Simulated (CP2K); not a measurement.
# SiCNCl2 (SMILES N#C[Si](Cl)Cl): GFN1-xTB, part 2 of 2

CP2K 2026.2. The steps go on from the part before.

## 3. The quartet, same level

job.inp reads:

```
&GLOBAL
    PROJECT job
    RUN_TYPE ENERGY
    PRINT_LEVEL MEDIUM
&END GLOBAL

&FORCE_EVAL
    METHOD QUICKSTEP
    &DFT
        MULTIPLICITY 4
        LSD T
        # Quickstep
        &QS
            METHOD XTB
            EPS_DEFAULT 1.0E-10
            &XTB
                GFN_TYPE 1
                CHECK_ATOMIC_CHARGES F
            &END XTB
        &END QS
        &POISSON
            PERIODIC NONE
            POISSON_SOLVER ANALYTIC
        &END POISSON
        &SCF
            SCF_GUESS ATOMIC
            EPS_SCF 1.0E-07
            MAX_SCF 40
            &OT
                MINIMIZER CG
                PRECONDITIONER FULL_ALL
            &END OT
            &OUTER_SCF
                EPS_SCF 1.0E-07
                MAX_SCF 10
            &END OUTER_SCF
        &END SCF
        &PRINT
            &MOMENTS
                PERIODIC F
                REFERENCE COM
                MAX_MOMENT 1
            &END MOMENTS
            &MO_CUBES
                NLUMO 5
                NHOMO -1
                WRITE_CUBE F
            &END MO_CUBES
            &HIRSHFELD OFF
            &END HIRSHFELD
        &END PRINT
    &END DFT
    # structure
    &SUBSYS
        &CELL
            ABC 13.2 13.5 12.5
            PERIODIC NONE
        &END CELL
        &COORD
            N      1.201600    -1.321300     1.493500
            C      0.679800    -0.711000     0.665600
            Si    -0.019800     0.182100    -0.779800
            Cl    -1.952900    -0.397300    -0.997900
            Cl     0.141100     2.173800    -0.422800
        &END COORD
        &TOPOLOGY
            &CENTER_COORDINATES
            &END CENTER_COORDINATES
        &END TOPOLOGY
    &END SUBSYS
&END FORCE_EVAL
```

The run is started by

```bash
$ OMP_NUM_THREADS=1 cp2k.psmp -i job.inp > job.out 2>&1
```

Output:

```text
CP2K| version string:                                       CP2K version 2026.2
 CP2K| Input file name                                                   job.inp

 GLOBAL| Basis set file name                                           BASIS_SET
 GLOBAL| Potential file name                                           POTENTIAL
 GLOBAL| Coordinate file name                                      __STD_INPUT__
 GLOBAL| Method name                                                        CP2K
 GLOBAL| Project name                                                        job
 GLOBAL| Run type                                                         ENERGY
 GLOBAL| FFT library                                                       FFTW3
 GLOBAL| Diagonalization library                                       ScaLAPACK
 GLOBAL| Global print level                                               MEDIUM
 GLOBAL| Total number of message passing processes                             1
 GLOBAL| Number of threads for this process                                    1
 GLOBAL| CPU model name                                                  UNKNOWN

 CELL| Volume [angstrom^3]:                                          2227.500000
 CELL| Vector a [angstrom]:      13.200     0.000     0.000   |a| =    13.200000
 CELL| Vector b [angstrom]:       0.000    13.500     0.000   |b| =    13.500000
 CELL| Vector c [angstrom]:       0.000     0.000    12.500   |c| =    12.500000
 CELL| Angle (b,c), alpha [degree]:                                    90.000000
 CELL| Angle (a,c), beta  [degree]:                                    90.000000
 CELL| Angle (a,b), gamma [degree]:                                    90.000000
 CELL| Numerically orthorhombic:                                             YES
 CELL| Periodicity                                                          NONE

 GENERATE|  Preliminary Number of Bonds generated:                             0
 GENERATE|  Achieved consistency in connectivity generation.

 xTB| Parameter file                                             xTB1_parameters
 xTB| Basis expansion STO-NG                                                   6
 xTB| Basis expansion STO-NG for Hydrogen                                      4
 xTB| Repulsive pair potential accuracy                               0.1000E-09
 xTB| Repulsive enhancement factor                                      0.000000
 xTB| Halogen interaction potential                                            T
 xTB| Halogen interaction potential cutoff radius                         20.000
 xTB| Nonbonded interactions                                                   F
 xTB| vdW potential type:                                              DFTD3(BJ)
 xTB| D3 Dispersion: Parameter                                         dftd3.dat
 xTB| Huckel constants ks kp kd                        1.850     2.250     2.000
 xTB| Huckel constants ksp k2sh                                  2.080     2.850
 xTB| Mataga-Nishimoto exponent                                            2.000
 xTB| Repulsion potential exponent                                         1.500
 xTB| Coordination number scaling kcn(s) kcn(p) kc     0.006    -0.003    -0.005
 xTB| Electronegativity scaling                                           -0.007
 xTB| Halogen potential scaling kxr kx2                          1.300     0.440
 xTB| SCC mixer:                                                       AUTO
 xTB| tblite accuracy:                                                 1.000E+00
 xTB| tblite SCC mixer damping:                                            0.400
 xTB| tblite SCC mixer iterations:                                           250
 xTB| tblite SCC mixer memory:                                               250
 xTB| tblite SCC mixer solver:                                         GVD
 xTB| tblite SCC mixer omega0:                                         1.000E-02
 xTB| tblite SCC mixer min weight:                                     1.000E+00
 xTB| tblite SCC mixer max weight:                                     1.000E+05
 xTB| tblite SCC mixer weight factor:                                  1.000E-02

 vdW POTENTIAL|                                                   Pair Potential
 vdW POTENTIAL|          DFT-D3 (Version 3.1)
 vdW POTENTIAL|          Potential Form: S. Grimme et al, JCP 132: 154104 (2010)
 vdW POTENTIAL|          BJ Damping: S. Grimme et al, JCC 32: 1456 (2011)
 vdW POTENTIAL|          Cutoff Radius [Bohr]:                             15.00
 vdW POTENTIAL|          s6 Scaling Factor:                               1.0000
 vdW POTENTIAL|          a1 Damping Factor:                               0.6300
 vdW POTENTIAL|          s8 Scaling Factor:                               2.4000
 vdW POTENTIAL|          a2 Damping Factor:                               5.0000
 vdW POTENTIAL|          Cutoff for CN calculation:                   0.1000E-05

 ATOMIC KIND INFORMATION

  1. Atomic kind: N                                     Number of atoms:       1

     Orbital Basis Set                                           Nitrogen_STO-6G

       Number of orbital shell sets:                                           2
       Number of orbital shells:                                               2
       Number of primitive Cartesian functions:                               12
       Number of Cartesian basis functions:                                    4
       Number of spherical basis functions:                                    4
       Norm type:                                                              2

[... 134 lines left out ...]
  Step     Update method      Time    Convergence         Total energy    Change
[... 9 lines left out ...]
  Core Hamiltonian energy:                                    -15.63224649662119
  Repulsive potential energy:                                   0.13596836858776
  Electronic energy:                                            0.01064489606053
  DFTB3 3rd order energy:                                       0.00075640401287
  Dispersion energy:                                           -0.00261195902767
[... 2 lines left out ...]
  Total energy:                                               -15.48748878698770
[... 1 line left out ...]
  outer SCF iter =    1 RMS gradient =   0.11E-02 energy =        -15.4874887870
[... 10 lines left out ...]
  Step     Update method      Time    Convergence         Total energy    Change
[... 9 lines left out ...]
  Core Hamiltonian energy:                                    -15.63480931999949
  Repulsive potential energy:                                   0.13596836858776
  Electronic energy:                                            0.01133547320543
  DFTB3 3rd order energy:                                       0.00072190457327
  Dispersion energy:                                           -0.00261195902767
  Correction for halogen bonding:                               0.00000000000000

  Total energy:                                               -15.48939553266069

  outer SCF iter =    2 RMS gradient =   0.19E-05 energy =        -15.4893955327

  ----------------------------------- OT ---------------------------------------
  Minimizer      : CG                  : conjugate gradient
  Preconditioner : FULL_ALL            : diagonalization, state selective
  Precond_solver : DEFAULT
  Line search    : 2PNT                : 2 energies, one gradient
  stepsize       :    0.15000000                  energy_gap     :    0.08000000
  eps_taylor     :   0.10000E-15                  max_taylor     :             4
  ----------------------------------- OT ---------------------------------------

  Step     Update method      Time    Convergence         Total energy    Change
  ------------------------------------------------------------------------------
     1 OT CG       0.15E+00    0.0     0.00000162       -15.4893955334 -7.18E-10
     - OT LS       0.23E+00    0.0                      -15.4893955336
     2 OT CG       0.23E+00    0.0     0.00000132       -15.4893955337 -2.84E-10
[... 25 lines of this table left out ...]
    15 OT CG       0.26E+00    0.0     0.00000008       -15.4893955344 -1.33E-12

  *** SCF run converged in    15 steps ***

  Core Hamiltonian energy:                                    -15.63480790588777
  Repulsive potential energy:                                   0.13596836858776
  Electronic energy:                                            0.01133402376106
  DFTB3 3rd order energy:                                       0.00072193820734
  Dispersion energy:                                           -0.00261195902767
  Correction for halogen bonding:                               0.00000000000000

  Total energy:                                               -15.48939553435927

  outer SCF iter =    3 RMS gradient =   0.82E-07 energy =        -15.4893955344
  outer SCF loop converged in   3 iterations or  187 steps

 MULLIKEN POPULATION ANALYSIS

 # Atom  Element  Kind  Atomic population (alpha,beta)   Net charge  Spin moment
      1   N          1           3.043931     2.223400    -0.267331     0.820531
      2   C          2           2.242937     1.638538     0.118525     0.604400
      3   Si         3           2.444754     1.314579     0.240667     1.130175
      4   Cl         4           3.634194     3.411740    -0.045934     0.222454
      5   Cl         4           3.634184     3.411744    -0.045927     0.222440
 # Total charge and spin        15.000000    12.000000    -0.000000

 TB_DIPOLE| Dipole type                                             non-periodic
 TB_DIPOLE| Ref. Point [Bohr]      12.58050507      12.57069696      10.68711583
 TB_DIPOLE| Moment [a.u.]          -0.30650030       0.43688775      -0.83674311
 TB_DIPOLE| Moment [Debye]         -0.77904599       1.11045778      -2.12678864
 TB_DIPOLE| Derivative [a.u.]       0.00000000       0.00000000       0.00000000

 -------------------------------------------------------------------------------
 ----                             MULTIGRID INFO                            ----
 -------------------------------------------------------------------------------
 total grid count     :          3660              cutoff [a.u.]            1.00

 PW_GRID| Information for grid number                                          2
 PW_GRID| Cutoff [a.u.]                                                      1.0
 PW_GRID| spherical cutoff:                                                   NO
 PW_GRID|   Bounds   1             -6       5                Points:          12
 PW_GRID|   Bounds   2             -6       5                Points:          12
 PW_GRID|   Bounds   3             -6       5                Points:          12
 PW_GRID| Volume element (a.u.^3)   8.699         Volume (a.u.^3)     15031.9153
 PW_GRID| Grid span                                                    FULLSPACE

 POISSON| Solver                                                        ANALYTIC
 POISSON| Periodicity                                                       NONE

  Eigenvalues of the occupied subspace spin            1
 ---------------------------------------------
      -0.92399272     -0.92253363     -0.73562416     -0.60089923
      -0.52905124     -0.50845927     -0.50018296     -0.49606616
      -0.49288297     -0.48691610     -0.48036899     -0.47451827
      -0.45542787     -0.33172524     -0.25361721
 Fermi Energy [eV] :   -6.901275

  Eigenvalues of the occupied subspace spin            2
 ---------------------------------------------
      -0.92399272     -0.92253363     -0.73562416     -0.60089923
      -0.52905124     -0.50845927     -0.50018296     -0.49606616
      -0.49288297     -0.48691610     -0.48036899     -0.47451827
 Fermi Energy [eV] :  -12.912299

 ENERGY| Total FORCE_EVAL ( QS ) energy [hartree]            -15.489395534359268

 MEMORY| Estimated peak process memory [MiB]                                 154

 -------------------------------------------------------------------------------
 ----                             MULTIGRID INFO                            ----
 -------------------------------------------------------------------------------
 total grid count     :          6617              cutoff [a.u.]            1.00

 -------------------------------------------------------------------------------
 -                                                                             -
 -                                T I M I N G                                  -
 -                                                                             -
 -------------------------------------------------------------------------------
 SUBROUTINE                       CALLS  ASD         SELF TIME        TOTAL TIME
                                MAXIMUM       AVERAGE  MAXIMUM  AVERAGE  MAXIMUM
 CP2K                                 1  1.0    0.005    0.005    1.402    1.402
 qs_energies                          1  2.0    0.000    0.000    1.342    1.342
 scf_env_do_scf                       1  3.0    0.000    0.000    1.335    1.335
 scf_env_do_scf_inner_loop          187  4.0    0.009    0.009    1.311    1.311
 qs_scf_new_mos                     187  5.0    0.001    0.001    1.236    1.236
 qs_scf_loop_do_ot                  187  6.0    0.001    0.001    1.235    1.235
 ot_scf_mini                        187  7.0    0.002    0.002    1.153    1.153
 dbcsr_multiply_generic            5539  9.9    0.071    0.071    1.102    1.102
 ot_mini                            187  8.0    0.001    0.001    0.608    0.608
 qs_ot_get_derivative               190  9.0    0.001    0.001    0.507    0.507
 make_m2s                         11078 10.9    0.034    0.034    0.472    0.472
 qs_ot_get_p                        380  8.0    0.001    0.001    0.330    0.330
 multiply_cannon                   5539 10.9    0.182    0.182    0.301    0.301
 make_images                      11078 11.9    0.091    0.091    0.259    0.259
 qs_ot_get_derivative_diag          109 10.0    0.001    0.001    0.231    0.231
 -------------------------------------------------------------------------------

 -------------------------------------------------------------------------------
```

Wall time 1.6 s (1 thread of Arm Neoverse V2, shared host).

## 4. Outcome

The summary covers parts 1 to 2.

At GFN1-xTB:

```
                                          quantity         value
                             doublet: total energy  -15.68951 Eh
doublet: dipole moment (from atomic charges alone)        2.33 D
       doublet: HOMO energy (highest over α and β)      -9.32 eV
                        doublet: dispersion energy  -6.86 kJ/mol
                             quartet: total energy  -15.48940 Eh
quartet: dipole moment (from atomic charges alone)        2.52 D
       quartet: HOMO energy (highest over α and β)      -6.90 eV
                        quartet: dispersion energy  -6.86 kJ/mol
  vertical energy of the quartet above the doublet      5.445 eV
```

The method runs without spin polarisation, so open shells lack the exchange term that lowers high spin: such gaps come out too high and can have the wrong sign. At this shape the quartet lies 5.45 eV (525 kJ/mol) above the doublet. The dipole (doublet) comes from point charges on the atoms alone, without atomic dipoles, so it is partial. The dipole (quartet) comes from point charges on the atoms alone, without atomic dipoles, so it is partial.
